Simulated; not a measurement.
# GeSb2O: a trial structure relaxed, part 2 of 3

The task: take a trial cell of GeSb2O to zero force and stress.

DFT PBE, scalar-relativistic, plane waves, PAW. Earlier steps stand in the parts before.

### Step 4. Final relaxation

The end of the coarse run is made exact in the group found at a tolerance of 0.06 Å and reduced to its primitive cell.

File input.yaml:

```yaml
crystal:
  lattice:
    - [5.3280246481, 0.0, 0.0]
    - [-2.6640123241, 4.6142046973, 0.0]
    - [0.0, 0.0, 3.8061521274]
  atoms:
    - { symbol: Ge, position: [0.0, 0.0, 0.5] }
    - { symbol: Sb, position: [0.3333333333, 0.6666666667, 0.0] }
    - { symbol: Sb, position: [0.6666666667, 0.3333333333, 0.0] }
    - { symbol: O, position: [0.0, 0.0, 0.0] }
basis:
  ecutwfc: 420
kpoints:
  mp_grid: { grid: [12, 12, 12] }
hamiltonian:
  xc: pbe
scf:
  occupations: { method: gaussian, width: 0.1 }
output:
  forces: true
  stress: true
  eigenvalues: true
  write_density: true
  write_potential: true
  elf: true
  volumetric_format: npy
relax:
  adjacent_minimum: "off"
  f_tol: 0.01
  max_steps: 80
  cell: { stress_tol: 0.05 }
```

On the command line:

```sh
> dft run input.yaml --threads 1 --pin off --max-ram 2560MiB --backend cpu --events-out ev --progress --plain --runs-dir out
```

What it wrote:

```text
Warning: RAYON_NUM_THREADS=1 ignored (pool sized by the plan → 1); use --threads N
Engine: dft, x86_64-unknown-linux-gnu
Pseudopotentials: kind: paw
Pseudopotential: Ge, paw, valence charge 14, recommended cutoff 420 eV (normal), Ge.paw
Pseudopotential: Sb, paw, valence charge 15, recommended cutoff 420 eV (normal), Sb.paw
Pseudopotential: O, paw, valence charge 6, recommended cutoff 420 eV (normal), O.paw
Functional definition: PBE
  parameter kappa = 0.804
  parameter beta = 0.06672455060314922
  exchange = pbe_x(kappa = kappa, mu = beta*pi^2/3)
  correlation = pbe_c(beta = beta)
Crystal: 4 atoms, lattice volume = 93.573 Å³
Basis set: ecut = 420 eV, 1807 PW (Γ), exchange–correlation on 72×72×54 points (8 copies of the dense FFT grid, shifted against one another)
Bands: 30, of which v1, the nominal top of the filled ones, is band 25 counted from 1 (24 counted from 0)
Symmetry: 24 space group operations
Space group: P6/mmm (ITA 191), of the structure as read, at distance tolerance 4.5e-5 Å
k-points: 133 of 1728
Non-local potential: Ge, projectors of the file, l = 0: 2, l = 1: 2, l = 2: 3, l = 3: 1
Non-local potential: Sb, projectors of the file, l = 0: 2, l = 1: 2, l = 2: 2, l = 3: 2
Non-local potential: O, projectors of the file, l = 0: 2, l = 1: 2, l = 2: 1
PAW form: soft (Blöchl's): semilocal exchange-correlation on the pseudo side does not see the compensation charge
PAW one-centre angular grid: Ge, 590 points (default); XC on 64 Gauss nodes
PAW one-centre angular grid: Sb, 590 points (default); XC on 64 Gauss nodes
PAW one-centre angular grid: O, 110 points (default); XC on 64 Gauss nodes
Initial density: superposition of atomic densities (neutral atoms: chi_scale 0, normalization atom), corrected by the library's trained network
Initial wavefunctions: pseudopotential atomic-orbital guess
Functional: x = pbe(κ = 0.804, μ = 0.2195149727645171), c = pbe(β = 0.06672455060314922)
SCF iter   1: F=—  HF=-17828.322461 eV  |F-HF|=—  |Δ(HF+E_count)|=         —  Δρ=3.57e-3  dr2=2.24e-2  ethr=1.77e-3  ⟨swp⟩=6.5  Hψ=17138  notcnv=0
preconditioner: auto → Kerker (q_TF=auto, 2.458 Å⁻¹)  [metal: Δε(μ)=0.007 eV  Ē_g=6.941 eV  σ=0.100 eV  W_gap=0.04  n_scr=26 (ndim 8)  ℏωp=16.3 eV  f_vac=0.000  D(μ)=3.58/eV (n_scr^D=26)]
SCF iter   2: F=—  HF=-17828.318741 eV  |F-HF|=—  |Δ(HF+E_count)|=   3.72e-3  Δρ=2.20e-3  dr2=9.28e-3  ethr=4.48e-5  ⟨swp⟩=1.0  Hψ=5054  notcnv=0
SCF iter   3: F=—  HF=-17828.317294 eV  |F-HF|=—  |Δ(HF+E_count)|=   1.45e-3  Δρ=4.60e-4  dr2=1.60e-4  ethr=1.86e-5  ⟨swp⟩=2.0  Hψ=4804  notcnv=0
SCF iter   4: F=—  HF=-17828.317240 eV  |F-HF|=—  |Δ(HF+E_count)|=   5.43e-5  Δρ=2.17e-4  dr2=4.35e-5  ethr=3.20e-7  ⟨swp⟩=2.0  Hψ=7212  notcnv=0
SCF iter   5: F=—  HF=-17828.317172 eV  |F-HF|=—  |Δ(HF+E_count)|=   6.75e-5  Δρ=8.16e-5  dr2=8.29e-6  ethr=8.70e-8  ⟨swp⟩=2.0  Hψ=7186  notcnv=0
SCF iter   6: F=—  HF=-17828.317169 eV  |F-HF|=—  |Δ(HF+E_count)|=   2.76e-6  Δρ=4.18e-5  dr2=1.83e-6  ethr=1.66e-8  ⟨swp⟩=2.0  Hψ=5807  notcnv=0
SCF iter   7: F=—  HF=-17828.317169 eV  |F-HF|=—  |Δ(HF+E_count)|=   1.95e-7  Δρ=1.04e-5  dr2=2.01e-7  ethr=3.65e-9  ⟨swp⟩=2.0  Hψ=7213  notcnv=0
SCF iter   8: F=-17828.317169 eV  HF=-17828.317169 eV  |F-HF|=4.31e-9  |Δ(HF+E_count)|=   1.05e-8  Δρ=3.47e-6  dr2=1.14e-8  ethr=2.00e-10  ⟨swp⟩=10.3  Hψ=24188  notcnv=0
SCF 1 converged in 8 iterations: F = -17828.317169 eV  dr2 = 1.14e-8
relax step   1: F+E_penalty+E_count = -17828.31716916 eV  Δ(F+E_penalty+E_count) = +0.000e0 eV  max|allowed force component| = 1.480e-16 eV/Å  Δτ_max = 0.0000 Å  P = +0.546 GPa  Ω = 93.573 Å³  (8 SCF iters, dr2 threshold 1.00e-7 eV, accepted)
Crystal: 4 atoms, lattice volume = 93.636 Å³
Basis set: ecut = 420 eV, 1843 PW (Γ), exchange–correlation on 72×72×54 points (8 copies of the dense FFT grid, shifted against one another)
Initial density: handed on by an earlier stage of this run
Initial wavefunctions: those handed on with the density
iter 1 solved again at ethr=8.79e-7 eV; its pass at ethr=3.10e-3 eV (dr2=4.40e-4 eV) is discarded
SCF iter   1: F=—  HF=-17828.322854 eV  |F-HF|=—  |Δ(HF+E_count)|=         —  Δρ=7.17e-4  dr2=3.33e-4  ethr=8.79e-7  ⟨swp⟩=2.9  Hψ=19596  notcnv=0
preconditioner: auto → Kerker (q_TF=auto, 2.457 Å⁻¹)  [metal: Δε(μ)=0.013 eV  Ē_g=6.928 eV  σ=0.100 eV  W_gap=0.07  n_scr=26 (ndim 8)  ℏωp=16.3 eV  f_vac=0.000  D(μ)=3.77/eV (n_scr^D=26)]
SCF iter   2: F=—  HF=-17828.322737 eV  |F-HF|=—  |Δ(HF+E_count)|=   1.18e-4  Δρ=3.28e-4  dr2=7.66e-5  ethr=6.65e-7  ⟨swp⟩=1.9  Hψ=4270  notcnv=0
SCF iter   3: F=—  HF=-17828.322727 eV  |F-HF|=—  |Δ(HF+E_count)|=   9.91e-6  Δρ=5.01e-5  dr2=2.97e-6  ethr=1.53e-7  ⟨swp⟩=2.0  Hψ=4991  notcnv=0
iter 4 did not close the SCF: its close was put off for the readings that it lacked (scf_convergence_deferred on its scf_iter line)
SCF iter   4: F=-17828.322727 eV  HF=-17828.322727 eV  |F-HF|=6.65e-8  |Δ(HF+E_count)|=   2.88e-7  Δρ=1.25e-5  dr2=2.30e-7  ethr=5.93e-9  ⟨swp⟩=2.0  Hψ=5128  notcnv=0
iter 5 did not close the SCF: its close was put off for the readings that it lacked (scf_convergence_deferred on its scf_iter line)
SCF iter   5: F=-17828.322727 eV  HF=-17828.322727 eV  |F-HF|=5.74e-8  |Δ(HF+E_count)|=   3.72e-8  Δρ=5.54e-6  dr2=3.74e-8  ethr=4.61e-10  ⟨swp⟩=2.0  Hψ=5891  notcnv=0
SCF iter   6: F=-17828.322727 eV  HF=-17828.322727 eV  |F-HF|=7.88e-9  |Δ(HF+E_count)|=   2.00e-8  Δρ=2.48e-6  dr2=1.24e-8  ethr=7.49e-11  ⟨swp⟩=6.2  Hψ=22813  notcnv=0
SCF 2 converged in 6 iterations: F = -17828.322727 eV  dr2 = 1.24e-8
relax step   2: F+E_penalty+E_count = -17828.32272724 eV  Δ(F+E_penalty+E_count) = -5.558e-3 eV  max|allowed force component| = 2.961e-16 eV/Å  Δτ_max = 0.0000 Å  P = +0.359 GPa  Ω = 93.636 Å³  energy of the carried Pulay correction = -1.088e-6 eV  (6 SCF iters, dr2 threshold 4.00e-7 eV, accepted)
Crystal: 4 atoms, lattice volume = 91.232 Å³
Basis set: ecut = 420 eV, 1783 PW (Γ), exchange–correlation on 72×72×54 points (8 copies of the dense FFT grid, shifted against one another)
iter 1 solved again at ethr=7.71e-5 eV; its pass at ethr=3.10e-3 eV (dr2=3.86e-2 eV) is discarded
SCF iter   1: F=—  HF=-17828.364281 eV  |F-HF|=—  |Δ(HF+E_count)|=         —  Δρ=7.38e-3  dr2=3.72e-2  ethr=7.71e-5  ⟨swp⟩=1.7  Hψ=23092  notcnv=0
preconditioner: auto → Kerker (q_TF=auto, 2.468 Å⁻¹)  [metal: Δε(μ)=0.025 eV  Ē_g=7.045 eV  σ=0.100 eV  W_gap=0.14  n_scr=26 (ndim 8)  ℏωp=16.5 eV  f_vac=0.000  D(μ)=2.74/eV (n_scr^D=20)]
SCF iter   2: F=—  HF=-17828.359222 eV  |F-HF|=—  |Δ(HF+E_count)|=   5.06e-3  Δρ=3.52e-3  dr2=1.05e-2  ethr=7.44e-5  ⟨swp⟩=1.1  Hψ=4009  notcnv=0
SCF iter   3: F=—  HF=-17828.357552 eV  |F-HF|=—  |Δ(HF+E_count)|=   1.67e-3  Δρ=5.52e-4  dr2=5.45e-4  ethr=2.10e-5  ⟨swp⟩=2.0  Hψ=5087  notcnv=0
SCF iter   4: F=—  HF=-17828.357560 eV  |F-HF|=—  |Δ(HF+E_count)|=   7.48e-6  Δρ=2.25e-4  dr2=3.17e-5  ethr=1.09e-6  ⟨swp⟩=2.0  Hψ=5938  notcnv=0
SCF iter   5: F=—  HF=-17828.357496 eV  |F-HF|=—  |Δ(HF+E_count)|=   6.40e-5  Δρ=9.56e-5  dr2=1.12e-5  ethr=6.33e-8  ⟨swp⟩=2.0  Hψ=5807  notcnv=0
SCF iter   6: F=—  HF=-17828.357497 eV  |F-HF|=—  |Δ(HF+E_count)|=   8.56e-7  Δρ=2.67e-5  dr2=1.72e-6  ethr=2.23e-8  ⟨swp⟩=2.0  Hψ=5056  notcnv=0
SCF iter   7: F=-17828.357497 eV  HF=-17828.357497 eV  |F-HF|=3.51e-8  |Δ(HF+E_count)|=   5.43e-8  Δρ=7.95e-6  dr2=9.39e-8  ethr=8.00e-10  ⟨swp⟩=10.0  Hψ=28688  notcnv=0
SCF 3 converged in 7 iterations: F = -17828.357497 eV  dr2 = 9.39e-8
relax step   3: F+E_penalty+E_count = -17828.35749660 eV  Δ(F+E_penalty+E_count) = -3.477e-2 eV  max|allowed force component| = 1.156e-16 eV/Å  Δτ_max = 0.0000 Å  P = +0.606 GPa  Ω = 91.232 Å³  energy of the carried Pulay correction = +3.108e-3 eV  (7 SCF iters, dr2 threshold 4.00e-7 eV, accepted)
[... 10 lines left out ...]
relax step   4: F+E_penalty+E_count = -17828.35844380 eV  Δ(F+E_penalty+E_count) = -9.472e-4 eV  max|allowed force component| = 3.331e-16 eV/Å  Δτ_max = 0.0000 Å  P = -0.024 GPa  Ω = 92.641 Å³  energy of the carried Pulay correction = +1.489e-3 eV  (6 SCF iters, dr2 threshold 4.00e-7 eV, accepted)
[... 10 lines left out ...]
relax step   5: F+E_penalty+E_count = -17828.36004320 eV  Δ(F+E_penalty+E_count) = -1.599e-3 eV  max|allowed force component| = 1.804e-16 eV/Å  Δτ_max = 0.0000 Å  P = -0.010 GPa  Ω = 92.401 Å³  energy of the carried Pulay correction = +1.830e-3 eV  (6 SCF iters, dr2 threshold 2.72e-7 eV, accepted)
[... 11 lines left out ...]
relax step   6: F+E_penalty+E_count = -17828.36092129 eV  Δ(F+E_penalty+E_count) = -8.781e-4 eV  max|allowed force component| = 2.359e-16 eV/Å  Δτ_max = 0.0000 Å  P = +0.016 GPa  Ω = 92.401 Å³  stress off target by 1.53e-1 GPa  SCF on the basis re-selected at this cell (its energy is not comparable with the rows above)  (7 SCF iters)
[... 12 lines left out ...]
relax step   7: F+E_penalty+E_count = -17828.36113081 eV  Δ(F+E_penalty+E_count) = -2.095e-4 eV  max|allowed force component| = 2.267e-16 eV/Å  Δτ_max = 0.0000 Å  P = +0.000 GPa  Ω = 92.370 Å³  energy of the carried Pulay correction = +4.825e-5 eV  (6 SCF iters, dr2 threshold 5.84e-8 eV, accepted)
iter 1 solved again at ethr=7.26e-8 eV; its pass at ethr=3.10e-3 eV (dr2=3.63e-5 eV) is discarded
SCF iter   1: F=—  HF=-17828.361040 eV  |F-HF|=—  |Δ(HF+E_count)|=         —  Δρ=9.78e-5  dr2=2.01e-7  ethr=7.26e-8  ⟨swp⟩=3.0  Hψ=26722  notcnv=0
preconditioner: auto → Kerker (q_TF=auto, 2.463 Å⁻¹)  [metal: Δε(μ)=0.023 eV  Ē_g=6.993 eV  σ=0.100 eV  W_gap=0.13  n_scr=26 (ndim 8)  ℏωp=16.4 eV  f_vac=0.000  D(μ)=2.97/eV (n_scr^D=20)]
SCF iter   2: F=—  HF=-17828.361063 eV  |F-HF|=—  |Δ(HF+E_count)|=   2.31e-5  Δρ=4.96e-5  dr2=5.38e-8  ethr=4.02e-10  ⟨swp⟩=2.2  Hψ=6007  notcnv=0
SCF iter   3: F=—  HF=-17828.361086 eV  |F-HF|=—  |Δ(HF+E_count)|=   2.24e-5  Δρ=2.10e-6  dr2=2.57e-9  ethr=1.08e-10  ⟨swp⟩=1.6  Hψ=4117  notcnv=0
SCF iter   4: F=—  HF=-17828.361086 eV  |F-HF|=—  |Δ(HF+E_count)|=   1.07e-8  Δρ=8.56e-7  dr2=7.83e-10  ethr=5.14e-12  ⟨swp⟩=2.0  Hψ=5118  notcnv=0
SCF iter   5: F=—  HF=-17828.361086 eV  |F-HF|=—  |Δ(HF+E_count)|=  4.44e-10  Δρ=3.65e-7  dr2=2.09e-10  ethr=1.57e-12  ⟨swp⟩=2.0  Hψ=4721  notcnv=0
SCF iter   6: F=—  HF=-17828.361086 eV  |F-HF|=—  |Δ(HF+E_count)|=  6.91e-11  Δρ=3.20e-7  dr2=4.02e-11  ethr=1.00e-12  ⟨swp⟩=4.6  Hψ=18626  notcnv=0
SCF iter   7: F=-17828.361086 eV  HF=-17828.361086 eV  |F-HF|=7.28e-12  |Δ(HF+E_count)|=  3.64e-12  Δρ=1.52e-7  dr2=9.43e-12  ethr=1.00e-12  ⟨swp⟩=5.0  Hψ=14512  notcnv=0
SCF 8 converged in 7 iterations: F = -17828.361086 eV  dr2 = 9.43e-12
relax step   8: F+E_penalty+E_count = -17828.36108553 eV  Δ(F+E_penalty+E_count) = +4.528e-5 eV  max|allowed force component| = 2.498e-16 eV/Å  Δτ_max = 0.0000 Å  P = +0.000 GPa  Ω = 92.370 Å³  stress off target by 1.27e-2 GPa  SCF on the basis re-selected at this cell (its energy is not comparable with the rows above)  (7 SCF iters)
basis re-selected at this cell: Δ(F+E_penalty+E_count) = +4.528e-5 eV, ΔP = -0.000 GPa vs the last step (what re-selecting the basis moved, of the pressure what is left beyond the Pulay correction that the steps carried, after the strain that the cell walked since its last selection, with what the two solves' SCF thresholds leave and, on support functions, any second-order correction that the steps lacked; it is no measure of the basis error at this ecutwfc). This SCF's stress stands 1.27e-2 GPa from its target on what of the cell is left free (relax.cell.stress_tol is 5.00e-2 GPa) and its largest allowed force component is 2.50e-16 eV/Å (relax.f_tol is 1.00e-2 eV/Å): within both
SCF converged after 7 iterations
Free energy (F): -17828.361086 eV
Harris-Foulkes:  -17828.361086 eV  (|F-HF|=7.28e-12)
Internal energy: -17828.346222 eV  (E = F + TS)
E sigma→0 (E₀):  -17828.353654 eV
Entropy (-TS):   -0.014863 eV (-3.716 meV/atom)
Fermi energy:    8.941851 eV
--- Per-component energies (eV) ---
  E_band       = -506.520718
  E_kinetic    = 694.116654
  E_local      = -5955.391097  (includes V_loc(G=0)·N_el)
  E_nonlocal   = 1185.869004
  E_hartree    = 2621.028860
  E_xc         = -423.885285
  E_vxc        = -347.839598  (∫ρ·V_xc dr)
  E_paw        = -11321.894349  (= ΣΔE_a)
  E_vpaw       = -1325.336186  (= ΣTr[D̂ρ^β])
  E_aug_tail   = 0.002760  (compensation charges beyond the density's cutoff)
  E_ewald      = -4628.192769
  E_smearing   = -0.014863  (= −TS)
  E_closure    = 0.000000  (closes the sum)
  Σ components = -17828.361086   (vs F -17828.361086, Δ=0.00e0)
--- Forces (eV/Å), atoms counted from 1 ---
  atom   1  Ge     0.00000000     0.00000000     0.00000000
  atom   2  Sb    -0.00000000     0.00000000     0.00000000
  atom   3  Sb     0.00000000    -0.00000000     0.00000000
  atom   4  O      0.00000000     0.00000000     0.00000000
  max |Σ_I F_I| component: 3.70e-17 eV/Å
--- Stress (GPa, compression-positive) ---
       -0.005854      -0.000000       0.000000
       -0.000000      -0.005854       0.000000
        0.000000       0.000000       0.012678
  P = ⅓ Tr σ = 0.0003 GPa (0.003 kbar)
--- Band table (eV; the first three rows and the last of 133) ---
  k-point 0: bands = ["-20.2260", "-20.2260", "-20.1942", "-20.1715", "-20.1715", "-20.1478", "-20.1478", "-20.1222", "-20.1222", "-20.0962", "-16.0688", "-16.0402", "-16.0402", "-15.9683", "-15.9683", "-9.4956", "-2.0429", "2.6098", "2.7340", "3.4225", "4.2528", "4.2528", "5.8945", "5.8945", "8.6656", "10.3732", "10.3732", "12.2014", "13.8820", "14.0182"]
  k-point 1: bands = ["-20.2260", "-20.2260", "-20.1936", "-20.1717", "-20.1717", "-20.1478", "-20.1478", "-20.1223", "-20.1223", "-20.0955", "-16.0640", "-16.0402", "-16.0402", "-15.9686", "-15.9686", "-9.4934", "-2.0150", "1.9979", "2.6436", "4.2603", "4.2915", "4.2915", "5.9273", "5.9273", "8.3928", "10.3195", "10.3195", "11.9108", "13.7836", "13.7836"]
  k-point 2: bands = ["-20.2260", "-20.2260", "-20.1919", "-20.1722", "-20.1722", "-20.1477", "-20.1477", "-20.1227", "-20.1227", "-20.0938", "-16.0508", "-16.0402", "-16.0402", "-15.9693", "-15.9693", "-9.4875", "-1.9340", "1.1293", "2.7397", "4.4023", "4.4023", "5.3938", "6.0200", "6.0200", "7.8262", "10.1512", "10.1512", "11.2320", "13.3125", "13.3125"]
  k-point 132: bands = ["-20.2808", "-20.2196", "-20.2196", "-20.1802", "-20.1495", "-20.1495", "-20.1186", "-20.1019", "-20.1019", "-20.0910", "-16.0399", "-16.0399", "-15.9959", "-15.9727", "-15.9727", "-9.4197", "-0.5044", "-0.2317", "-0.2317", "5.6701", "5.6701", "5.7174", "5.8214", "5.8214", "8.8302", "10.7947", "10.7947", "11.0991", "11.0991", "14.1225"]
--- Relaxed structure (6 steps of the walk, 6 accepted, 2 SCFs on fresh bases) ---
  F+E_penalty+E_count = -17828.36108553 eV   max|allowed force component| = 2.498e-16 eV/Å   (the final SCF, on the basis selected at the relaxed cell)
  cell:  # Å, volume = 92.3697 Å³
    - [5.164917028900225, 2.798386120982437e-11, 0.0]
    - [-2.5824585144743475, 4.4729493554524495, 0.0]
    - [0.0, 0.0, 3.9982716266661225]
  atoms:
    - { symbol: Ge, position: [-2.9054635428713374e-34, -9.91304876559612e-35, 0.49999999999999983] }
    - { symbol: Sb, position: [0.3333333333333333, 0.6666666666666666, 0.0] }
    - { symbol: Sb, position: [0.6666666666666667, 0.33333333333333326, 0.0] }
    - { symbol: O, position: [-1.7799330695074184e-34, 3.6695671747113686e-34, 0.0] }
```

Wall time 2.8 min (1 thread of Intel Xeon at 2.70GHz, shared host); peak memory 0.6 GiB.

Relaxation path:

```
step  energy from step 1 (eV/cell)  largest force component (eV/Å)  pressure (GPa)  volume (Å³)
   1                        0.0000                          0.0000            0.55        93.57
   2                       -0.0056                          0.0000            0.36        93.64
   3                       -0.0403                          0.0000            0.61        91.23
   4                       -0.0413                          0.0000           -0.02        92.64
   5                       -0.0429                          0.0000           -0.01        92.40
   6                       -0.0438                          0.0000            0.02        92.40
   7                       -0.0440                          0.0000            0.00        92.37
   8                       -0.0439                          0.0000            0.00        92.37
```

Step 1 is the start. Steps 6, 8 each repeat the geometry before them on a plane-wave basis chosen anew, so the energy can jump there without any move.

|  | before | after | change |
| --- | --- | --- | --- |
| a (Å) | 5.328 | 5.165 | -3.1 % |
| b (Å) | 5.328 | 5.165 | -3.1 % |
| c (Å) | 3.806 | 3.998 | +5.0 % |
| volume (Å³/atom) | 23.39 | 23.09 | -1.3 % |
| shortest distance (Å) | 1.903 | 1.999 | +5.0 % |
| space group (0.01 Å) | P6/mmm | P6/mmm | same |

The run keeps the 24 symmetry operations of the start, so it could not have lowered the symmetry.

Density in a lattice plane of the grid's cell (edges 5.16 and 5.16 Å, at 0.000 of the third edge), which holds Sb and O.

Values in e/Å³, 12 rows by 12 columns:
```
 4.02  0.99  0.20  0.14  0.26  0.42  0.42  0.25  0.13  0.20  0.96  3.88
 0.58  0.20  0.15  0.34  0.98  1.58  0.86  0.32  0.14  0.19  0.55  0.96
 0.13  0.14  0.34  1.78  8.22  7.52  1.39  0.32  0.13  0.13  0.19  0.20
 0.14  0.26  0.98  8.22 20.83  7.84  0.86  0.25  0.14  0.13  0.14  0.13
 0.24  0.42  1.58  7.52  7.84  1.67  0.42  0.25  0.25  0.32  0.32  0.25
 0.31  0.42  0.86  1.39  0.86  0.42  0.31  0.42  0.86  1.39  0.86  0.42
 0.24  0.25  0.32  0.32  0.25  0.25  0.42  1.67  7.84  7.52  1.58  0.42
 0.14  0.13  0.14  0.13  0.14  0.25  0.86  7.84 20.83  8.22  0.98  0.26
 0.13  0.20  0.19  0.13  0.13  0.32  1.39  7.52  8.22  1.78  0.34  0.14
 0.58  0.96  0.55  0.19  0.14  0.32  0.86  1.58  0.98  0.34  0.15  0.20
 4.02  3.88  0.96  0.20  0.13  0.25  0.42  0.42  0.26  0.14  0.20  0.99
 7.66  4.02  0.58  0.13  0.14  0.24  0.31  0.24  0.14  0.13  0.58  4.02
```
Columns run along the first of these edges and rows up along the second, over one cell in 12 and 12 even steps from the bottom left corner. Atoms in the plane (fractional): Sb at (0.33, 0.67), Sb at (0.67, 0.33), O at (1.00, 0.00).

ELF in the same plane.

Ten even steps from ' ' (0.00) to '@' (0.82):
```
**@@@@%%++::..::==++********++--::..::**@@@@%%**
@@@@%%++::..::--==++++++++++==--....--**@@@@@@@@
@@##==....::--======--========--....--**%%@@@@@@
++::....::--==--::....::--==----....::==**####**
......----==--..      ..--====--......::::----::
..::--====--..        ..--====--::..............
--==++==--..          ::====++==--::::::::::::::
++**++==--..        ::==++****++====--------==++
##**++==--::......--==++**##**++============++**
##**++====------====++**##**++====------====++**
##**++============++**##**++==--......::--==++**
++++==--------====++****++==::        ..--==++**
--::::::::::::::--==++====::          ..--==++==
................::--====--..        ..--====--::
..::----::::......--====--..      ..--==----....
++**####**==::....----==--::....::--==--::....::
@@@@@@@@%%**--....--========--======--::....==##
@@@@@@@@@@**--....--==++++++++++==--::..::++%%@@
****%%@@@@**::..::--++********++==::..::++%%@@@@
--**@@@@%%==....::==**######**==::....==%%@@@@**
```
Columns run along the first of these edges and rows up along the second, over one cell in 24 and 20 even steps from the bottom left corner. Atoms in the plane (fractional): Sb at (0.33, 0.67), Sb at (0.67, 0.33), O at (1.00, 0.00).

Both are smooth fields of the valence electrons: close to the nuclei they are not physical.

Maxima of ELF outside the ion cores: 0.83 in the shell around O, 0.6 Å from O; 0.61 on the Sb–Sb line, 1.5 Å from Sb; 0.57 beside Sb, off the lines to its neighbours, 1.4 Å from Sb.

[end of part 2 of 3]
